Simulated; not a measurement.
# InSb: a line through a two-coordinate scan

How does the energy of InSb (Cmc2_1, No. 36; 4 atoms in the cell) vary with volume per atom at fixed shape, at shift of Sb3 along [0 1 0] = 0.10 Å?

Program: an electronic-structure code. Level of theory: DFT PBE, scalar-relativistic, plane waves, PAW. These are calculated values, not measurements.

16 further runs of the same task are left out: 16 set aside as unsound or not needed.

### Step 1. The starting structure

The structure is hexagonal, space group P6_3mc (No. 186). The conventional cell has a = 4.680 Å, b = 4.680 Å, c = 7.701 Å, α = 90.00°, β = 90.00°, γ = 120.00°. In (site symmetry 3m) has 4 Sb at 2.87 to 2.88 Å as nearest neighbours. Sb (site symmetry 3m) is surrounded by 4 In at 2.87 to 2.88 Å.

Coordinates:

```cif
data_structure
_symmetry_space_group_name_H-M 'P6_3mc'
_symmetry_Int_Tables_number 186
_cell_length_a 4.6799
_cell_length_b 4.6799
_cell_length_c 7.7006
_cell_angle_alpha 90.000
_cell_angle_beta 90.000
_cell_angle_gamma 120.000
_cell_volume 146.06
loop_
_atom_site_label
_atom_site_type_symbol
_atom_site_symmetry_multiplicity
_atom_site_Wyckoff_symbol
_atom_site_fract_x
_atom_site_fract_y
_atom_site_fract_z
_atom_site_occupancy
In1 In 2 b 0.66667 0.33333 0.98788 1
Sb1 Sb 2 b 0.66667 0.33333 0.36212 1
```

It goes back to an entry of the Materials Project, which need not be the stable form.

It is the result of an earlier relaxation at this level (volume 36.51 Å³/atom; gap on the mesh: none (metal)).

### Step 2. What is varied

Atoms count from 1 in the order of the input.

The energy is mapped over a free internal coordinate and the cell.

First coordinate, shift of Sb3 along [0 1 0], its symmetry partners moved as symmetry demands (measured in the relaxed cell): 7 values from −0.15 Å. Second coordinate, volume per atom at fixed shape: 7 values from 31.40 to 41.63 Å³.

Nothing else is relaxed (all other coordinates fixed). Energies count from the relaxed crystal. Points are written as (first, second).

### Step 3. Point (0.10 Å, 31.40 Å³)

input.yaml

```yaml
crystal:
  lattice:
    - [2.225158893, -3.8543230262, 0.0]
    - [2.225158893, 3.8543230262, 0.0]
    - [0.0, 0.0, 7.3230499595]
  atoms:
    - { symbol: In, position: [0.3332883577, 0.6667116423, 0.4878816242] }
    - { symbol: In, position: [0.6667116423, 0.3332883577, 0.9878816242] }
    - { symbol: Sb, position: [0.3210450554, 0.6789549446, 0.8621183758] }
    - { symbol: Sb, position: [0.6789549446, 0.3210450554, 0.3621183758] }
basis:
  ecutwfc: 420
kpoints:
  mp_grid: { grid: [12, 12, 6] }
hamiltonian:
  xc: pbe
  pseudopotentials: { kind: paw, paw: { folder: soft_1 } }
scf:
  occupations: { method: gaussian, width: 0.15 }
output:
  forces: true
  stress: true
  eigenvalues: true
```

Launch:

```console
$ dft run input.yaml --threads 4 --pin off --max-ram 8192MiB --backend cpu --events-out ev --progress --plain --runs-dir out
```

What it wrote, cut to the lines that bear on the results:

```text
Warning: RAYON_NUM_THREADS=4 ignored (pool sized by the plan → 4); use --threads N
[...]
Pseudopotentials: kind: paw
Pseudopotential: In, paw, valence charge 13, recommended cutoff 420 eV (normal), <dir>
Pseudopotential: Sb, paw, valence charge 15, recommended cutoff 420 eV (normal), <dir>
Functional definition: PBE
[...]
Crystal: 4 atoms, lattice volume = 125.612 Å³
Basis set: ecut = 420 eV, 2491 PW (Γ), exchange–correlation on 60×60×100 points (8 copies of the dense FFT grid, shifted against one another)
Bands: 34, of which v1, the nominal top of the filled ones, is band 28 counted from 1 (27 counted from 0)
Symmetry: 4 space group operations
Space group: Cmc21 (ITA 36), of the structure as read, at distance tolerance 5.0e-5 Å
k-points: 172 of 864 (time reversal used)
[...]
SCF iter   1: F=—  HF=-24164.957873 eV  |F-HF|=—  |Δ(HF+E_count)|=         —  Δρ=2.40e-2  dr2=6.07e-1  ethr=3.10e-3  ⟨swp⟩=6.5  Hψ=26710  notcnv=0
[...]
SCF iter   8: F=-24164.926362 eV  HF=-24164.926362 eV  |F-HF|=3.73e-8  |Δ(HF+E_count)|=   1.18e-6  Δρ=2.93e-6  dr2=1.52e-8  ethr=1.79e-10  ⟨swp⟩=10.7  Hψ=28062  notcnv=0
[...]
SCF converged after 8 iterations
Free energy (F): -24164.926362 eV
[...]
E sigma→0 (E₀):  -24164.926284 eV
Entropy (-TS):   -0.000157 eV (-0.039 meV/atom)
Fermi energy:    8.857804 eV
[...]
--- Forces (eV/Å), atoms counted from 1 ---
  atom   1  In     0.00000000    -0.74308611     0.09998383
  atom   2  In     0.00000000     0.74308611     0.09998383
  atom   3  Sb     0.00000000    -0.77113312    -0.09999029
  atom   4  Sb     0.00000000     0.77113312    -0.09999029
[...]
--- Stress (GPa, compression-positive) ---
       10.664400       0.000000       0.000000
        0.000000       5.720079       0.000000
        0.000000       0.000000       7.976447
  P = ⅓ Tr σ = 8.1203 GPa (81.203 kbar)
--- Band table (eV; the first three rows and the last of 172) ---
[...]
```

Wall time 14 s (4 threads of Arm Neoverse V2, shared host); peak memory 0.76 GiB.

On the map this point reads 128 meV/atom.

### Step 4. The run at (0.10 Å, 34.81 Å³)

input.yaml, as its differences from that of step 3:

```diff
@@ -2,5 +2,5 @@
   lattice:
-    - [2.225158893, -3.8543230262, 0.0]
-    - [2.225158893, 3.8543230262, 0.0]
-    - [0.0, 0.0, 7.3230499595]
+    - [2.3029056661, -3.9889925901, 0.0]
+    - [2.3029056661, 3.9889925901, 0.0]
+    - [0.0, 0.0, 7.578916408]
   atoms:
```

Launch:

```console
$ dft run input.yaml --threads 4 --pin off --max-ram 8192MiB --backend cpu --events-out ev --progress --plain --runs-dir out
```

What it wrote, cut to the lines that bear on the results:

```text
[...]
SCF converged after 7 iterations
Free energy (F): -24165.338067 eV
[...]
E sigma→0 (E₀):  -24165.337835 eV
Entropy (-TS):   -0.000463 eV (-0.116 meV/atom)
Fermi energy:    7.389099 eV
[...]
--- Forces (eV/Å), atoms counted from 1 ---
  atom   1  In     0.00000000    -0.55055752     0.05708258
  atom   2  In     0.00000000     0.55055752     0.05708258
  atom   3  Sb     0.00000000    -0.61178808    -0.05707848
  atom   4  Sb     0.00000000     0.61178808    -0.05707848
[...]
--- Stress (GPa, compression-positive) ---
        3.717558       0.000000       0.000000
        0.000000       0.601674       0.000000
        0.000000       0.000000       1.988278
  P = ⅓ Tr σ = 2.1025 GPa (21.025 kbar)
--- Band table (eV; the first three rows and the last of 172) ---
[...]
```

Run time: 15 s. Hardware: 4 threads of Arm Neoverse V2, shared host; peak memory 0.81 GiB.

That is 26 meV/atom from the zero.

### Step 5. The run at (0.10 Å, 36.51 Å³)

input.yaml, as its differences from that of step 4:

```diff
@@ -2,5 +2,5 @@
   lattice:
-    - [2.3029056661, -3.9889925901, 0.0]
-    - [2.3029056661, 3.9889925901, 0.0]
-    - [0.0, 0.0, 7.578916408]
+    - [2.3398809444, -4.0530395519, 0.0]
+    - [2.3398809444, 4.0530395519, 0.0]
+    - [0.0, 0.0, 7.7006029138]
   atoms:
```

Launch:

```console
$ dft run input.yaml --threads 4 --pin off --max-ram 8192MiB --backend cpu --events-out ev --progress --plain --runs-dir out
```

What it wrote, cut to the lines that bear on the results:

```text
[...]
SCF converged after 8 iterations
Free energy (F): -24165.383499 eV
[...]
E sigma→0 (E₀):  -24165.383230 eV
Entropy (-TS):   -0.000538 eV (-0.134 meV/atom)
Fermi energy:    6.801550 eV
[...]
--- Forces (eV/Å), atoms counted from 1 ---
  atom   1  In     0.00000000    -0.47485824     0.04041738
  atom   2  In     0.00000000     0.47485824     0.04041738
  atom   3  Sb     0.00000000    -0.54749687    -0.04041919
  atom   4  Sb     0.00000000     0.54749687    -0.04041919
[...]
--- Stress (GPa, compression-positive) ---
        1.404419       0.000000       0.000000
        0.000000      -1.053868       0.000000
        0.000000       0.000000       0.020747
  P = ⅓ Tr σ = 0.1238 GPa (1.238 kbar)
--- Band table (eV; the first three rows and the last of 172) ---
[...]
```

Run time: 16 s. Hardware: 4 threads of Arm Neoverse V2, shared host; peak memory 0.83 GiB.

Energy on the map's scale: 14 meV/atom.

### Step 6. Changing settings: basis.precision f64, eigensolver.kind davidson, ecutwfc left out

input.yaml, as its differences from that of step 5:

```diff
@@ -11,3 +11,3 @@
 basis:
-  ecutwfc: 420
+  precision: f64
 kpoints:
@@ -19,5 +19,6 @@
   occupations: { method: gaussian, width: 0.15 }
+  eigensolver: { kind: davidson }
 output:
   forces: true
+  eigenvalues: true
   stress: true
-  eigenvalues: true
```

Launch:

```console
$ dft run input.yaml --threads 4 --pin off --max-ram 8192MiB --backend cpu --events-out ev --progress --plain --runs-dir out
```

What it wrote, cut to the lines that bear on the results:

```text
Warning: RAYON_NUM_THREADS=4 ignored (pool sized by the plan → 4); use --threads N
[...]
[... 4 set-up lines as earlier in the session ...]
[...]
Crystal: 4 atoms, lattice volume = 146.059 Å³
Basis set: ecut = 420 eV, 2839 PW (Γ), exchange–correlation on 64×64×108 points (8 copies of the dense FFT grid, shifted against one another)
Bands: 34, of which v1, the nominal top of the filled ones, is band 28 counted from 1 (27 counted from 0)
[... 1 set-up line as earlier in the session ...]
Space group: Cmc21 (ITA 36), of the structure as read, at distance tolerance 5.3e-5 Å
k-points: 172 of 864 (time reversal used)
[...]
SCF iter   1: F=—  HF=-24165.410701 eV  |F-HF|=—  |Δ(HF+E_count)|=         —  Δρ=2.05e-2  dr2=5.33e-1  ethr=9.51e-4  ⟨swp⟩=7.6  Hψ=34296  notcnv=0
[...]
SCF iter   9: F=-24165.383499 eV  HF=-24165.383499 eV  |F-HF|=8.64e-9  |Δ(HF+E_count)|=   3.31e-7  Δρ=2.31e-6  dr2=8.62e-9  ethr=1.90e-10  ⟨swp⟩=4.2  Hψ=15958  notcnv=0
[...]
SCF converged after 9 iterations
Free energy (F): -24165.383499 eV
[...]
E sigma→0 (E₀):  -24165.383230 eV
Entropy (-TS):   -0.000538 eV (-0.134 meV/atom)
Fermi energy:    6.801536 eV
[...]
--- Forces (eV/Å), atoms counted from 1 ---
  atom   1  In     0.00000000    -0.47484451     0.04041597
  atom   2  In     0.00000000     0.47484451     0.04041597
  atom   3  Sb     0.00000000    -0.54749526    -0.04042821
  atom   4  Sb     0.00000000     0.54749526    -0.04042821
[...]
--- Stress (GPa, compression-positive) ---
        1.404413       0.000000       0.000000
        0.000000      -1.053854       0.000000
        0.000000       0.000000       0.020771
  P = ⅓ Tr σ = 0.1238 GPa (1.238 kbar)
--- Band table (eV; the first three rows and the last of 172) ---
[...]
```

Wall time 32 s (4 threads of Arm Neoverse V2, shared host); peak memory 0.69 GiB.

| run | ending | energy change | pressure (GPa) | gap (eV) | force (eV/Å) | cycles | time |
| --- | --- | --- | --- | --- | --- | --- | --- |
| step 5 | converged | 0 | 0.1 | 0.00 | 0.55 | 8 | 16 s |
| variant | converged | 0.0 meV/atom | 0.1 | 0.00 | 0.55 | 9 | 32 s |

Same state: the changed arithmetic precision and solver leaves the energy within 0.5 meV/atom. Cost: 9 SCF cycles against 8, 32 s against 16 s.

### Step 7. Point (0.10 Å, 38.22 Å³)

input.yaml, as its differences from that of step 5:

```diff
@@ -2,5 +2,5 @@
   lattice:
-    - [2.3398809444, -4.0530395519, 0.0]
-    - [2.3398809444, 4.0530395519, 0.0]
-    - [0.0, 0.0, 7.7006029138]
+    - [2.3757300359, -4.1151357821, 0.0]
+    - [2.3757300359, 4.1151357821, 0.0]
+    - [0.0, 0.0, 7.8185831124]
   atoms:
```

Launch:

```console
$ dft run input.yaml --threads 4 --pin off --max-ram 8192MiB --backend cpu --events-out ev --progress --plain --runs-dir out
```

What it wrote, cut to the lines that bear on the results:

```text
Warning: RAYON_NUM_THREADS=4 ignored (pool sized by the plan → 4); use --threads N
[...]
[... 4 set-up lines as earlier in the session ...]
[...]
Crystal: 4 atoms, lattice volume = 152.876 Å³
Basis set: ecut = 420 eV, 2973 PW (Γ), exchange–correlation on 64×64×108 points (8 copies of the dense FFT grid, shifted against one another)
Bands: 34, of which v1, the nominal top of the filled ones, is band 28 counted from 1 (27 counted from 0)
[... 2 set-up lines as earlier in the session ...]
k-points: 172 of 864 (time reversal used)
[...]
SCF iter   1: F=—  HF=-24165.387174 eV  |F-HF|=—  |Δ(HF+E_count)|=         —  Δρ=1.97e-2  dr2=5.15e-1  ethr=3.10e-3  ⟨swp⟩=6.3  Hψ=24239  notcnv=0
[...]
SCF iter   8: F=-24165.355325 eV  HF=-24165.355325 eV  |F-HF|=4.28e-8  |Δ(HF+E_count)|=   8.06e-7  Δρ=3.34e-6  dr2=2.28e-8  ethr=1.79e-10  ⟨swp⟩=10.5  Hψ=27312  notcnv=0
[...]
SCF converged after 8 iterations
Free energy (F): -24165.355325 eV
[...]
E sigma→0 (E₀):  -24165.354987 eV
Entropy (-TS):   -0.000675 eV (-0.169 meV/atom)
Fermi energy:    6.265590 eV
[...]
--- Forces (eV/Å), atoms counted from 1 ---
  atom   1  In     0.00000000    -0.40931640     0.02631708
  atom   2  In     0.00000000     0.40931640     0.02631708
  atom   3  Sb     0.00000000    -0.49093592    -0.02631017
  atom   4  Sb     0.00000000     0.49093592    -0.02631017
[...]
--- Stress (GPa, compression-positive) ---
       -0.369748       0.000000       0.000000
        0.000000      -2.296479       0.000000
        0.000000       0.000000      -1.472666
  P = ⅓ Tr σ = -1.3796 GPa (-13.796 kbar)
--- Band table (eV; the first three rows and the last of 172) ---
[...]
```

Run time: 16 s. Hardware: 4 threads of Arm Neoverse V2, shared host; peak memory 0.86 GiB.

Energy on the map's scale: 21 meV/atom.

### Step 8. Point (0.10 Å, 39.92 Å³)

input.yaml, as its differences from that of step 7:

```diff
@@ -2,5 +2,5 @@
   lattice:
-    - [2.3757300359, -4.1151357821, 0.0]
-    - [2.3757300359, 4.1151357821, 0.0]
-    - [0.0, 0.0, 7.8185831124]
+    - [2.4105253598, -4.1754067222, 0.0]
+    - [2.4105253598, 4.1754067222, 0.0]
+    - [0.0, 0.0, 7.9330953373]
   atoms:
```

Launch:

```console
$ dft run input.yaml --threads 4 --pin off --max-ram 8192MiB --backend cpu --events-out ev --progress --plain --runs-dir out
```

What it wrote, cut to the lines that bear on the results:

```text
[...]
SCF converged after 8 iterations
Free energy (F): -24165.271292 eV
[...]
E sigma→0 (E₀):  -24165.270836 eV
Entropy (-TS):   -0.000912 eV (-0.228 meV/atom)
Fermi energy:    5.773579 eV
[...]
--- Forces (eV/Å), atoms counted from 1 ---
  atom   1  In     0.00000000    -0.35209597     0.01433569
  atom   2  In    -0.00000000     0.35209597     0.01433569
  atom   3  Sb     0.00000000    -0.44076803    -0.01432693
  atom   4  Sb    -0.00000000     0.44076803    -0.01432693
[...]
--- Stress (GPa, compression-positive) ---
       -1.728591       0.000000      -0.000000
        0.000000      -3.223507       0.000000
       -0.000000       0.000000      -2.601885
  P = ⅓ Tr σ = -2.5180 GPa (-25.180 kbar)
--- Band table (eV; the first three rows and the last of 172) ---
[...]
```

It took 14 s on 4 threads of Arm Neoverse V2, shared host; peak memory 0.89 GiB.

That is 42 meV/atom from the zero.

### Step 9. Point (0.10 Å, 41.63 Å³)

input.yaml, as its differences from that of step 8:

```diff
@@ -2,5 +2,5 @@
   lattice:
-    - [2.4105253598, -4.1754067222, 0.0]
-    - [2.4105253598, 4.1754067222, 0.0]
-    - [0.0, 0.0, 7.9330953373]
+    - [2.4443441545, -4.2339861609, 0.0]
+    - [2.4443441545, 4.2339861609, 0.0]
+    - [0.0, 0.0, 8.0443937814]
   atoms:
```

Launch:

```console
$ dft run input.yaml --threads 4 --pin off --max-ram 8192MiB --backend cpu --events-out ev --progress --plain --runs-dir out
```

What it wrote, cut to the lines that bear on the results:

```text
Warning: RAYON_NUM_THREADS=4 ignored (pool sized by the plan → 4); use --threads N
[...]
[... 4 set-up lines as earlier in the session ...]
[...]
Crystal: 4 atoms, lattice volume = 166.508 Å³
Basis set: ecut = 420 eV, 3261 PW (Γ), exchange–correlation on 72×72×108 points (8 copies of the dense FFT grid, shifted against one another)
Bands: 34, of which v1, the nominal top of the filled ones, is band 28 counted from 1 (27 counted from 0)
[... 1 set-up line as earlier in the session ...]
Space group: Cmc21 (ITA 36), of the structure as read, at distance tolerance 5.5e-5 Å
k-points: 172 of 864 (time reversal used)
[...]
SCF iter   1: F=—  HF=-24165.173403 eV  |F-HF|=—  |Δ(HF+E_count)|=         —  Δρ=1.80e-2  dr2=4.78e-1  ethr=3.10e-3  ⟨swp⟩=6.2  Hψ=24018  notcnv=0
[...]
SCF iter   8: F=-24165.145073 eV  HF=-24165.145073 eV  |F-HF|=4.64e-8  |Δ(HF+E_count)|=   7.78e-7  Δρ=3.11e-6  dr2=2.19e-8  ethr=1.79e-10  ⟨swp⟩=10.3  Hψ=27022  notcnv=0
[...]
SCF converged after 8 iterations
Free energy (F): -24165.145073 eV
[...]
E sigma→0 (E₀):  -24165.144447 eV
Entropy (-TS):   -0.001252 eV (-0.313 meV/atom)
Fermi energy:    5.320847 eV
[...]
--- Forces (eV/Å), atoms counted from 1 ---
  atom   1  In     0.00000000    -0.30183259     0.00417613
  atom   2  In     0.00000000     0.30183259     0.00417613
  atom   3  Sb     0.00000000    -0.39594815    -0.00416824
  atom   4  Sb     0.00000000     0.39594815    -0.00416824
[...]
--- Stress (GPa, compression-positive) ---
       -2.766178       0.000000       0.000000
        0.000000      -3.908317       0.000000
        0.000000       0.000000      -3.450041
  P = ⅓ Tr σ = -3.3748 GPa (-33.748 kbar)
--- Band table (eV; the first three rows and the last of 172) ---
[...]
```

Run time: 14 s. Hardware: 4 threads of Arm Neoverse V2, shared host; peak memory 0.92 GiB.

Energy on the map's scale: 74 meV/atom.

### Step 10. Results

```
volume per atom at fixed shape (Å³)  step  energy (meV/atom)  slope (meV/atom per Å³)  pressure (GPa)  band gap on the k-mesh (eV)  largest force on an atom (eV/Å)
                              31.40     3                128                      −51             8.1                         0.25                             0.78
                              33.11     –                 61                      −29             4.7                         0.00                             0.69
                              34.81     4                 26                      −13             2.1                         0.00                             0.61
                              36.51     5                 14                       −1             0.1                         0.00                             0.55
                              38.22     7                 21                        9            −1.4                         0.00                             0.49
                              39.92     8                 42                       16            −2.5                         0.00                             0.44
                              41.63     9                 74                       21            −3.4                         0.00                             0.40
```

Energies count from the relaxed crystal. Rows without a step come from runs not printed here or follow by symmetry. Slopes come from the forces (and the stress, where the cell changes), not from differences of energies.

| run | outcome |
| --- | --- |
| step 6, run with basis.precision f64, eigensolver.kind davidson, ecutwfc left out (against step 5) | 0.0 meV/atom |

In words: Along the line the energy is lowest at 36.51 Å³, 14 meV/atom from the zero. A fit to energies and slopes at the lowest point and its two neighbours puts the minimum at 36.643 Å³, with a curvature of about 6.2 meV/atom per (Å³)². V·d²E/dV² there is about 36 GPa, a bulk modulus under this line's constraint. The well is lopsided: two grid steps out, the energy rises by 47 meV/atom towards smaller values and 28 meV/atom towards larger ones. The highest point computed, at 31.40 Å³, lies 114 meV/atom above the lowest. The gap on the mesh reads zero on part of the line; semilocal functionals close small gaps early. This is one cut through a surface in two coordinates; the map's lowest point lies off it. With the other coordinates free, the energies away from the reference would be the same or lower. The gap on the mesh closes on part of the grid. Spin-orbit coupling is left out, which matters for the bands of Sb.

Counted by bands, a gap of 0.03 to 0.05 eV stays open on the mesh in 4 runs that read as metallic: the smearing reaches across it.
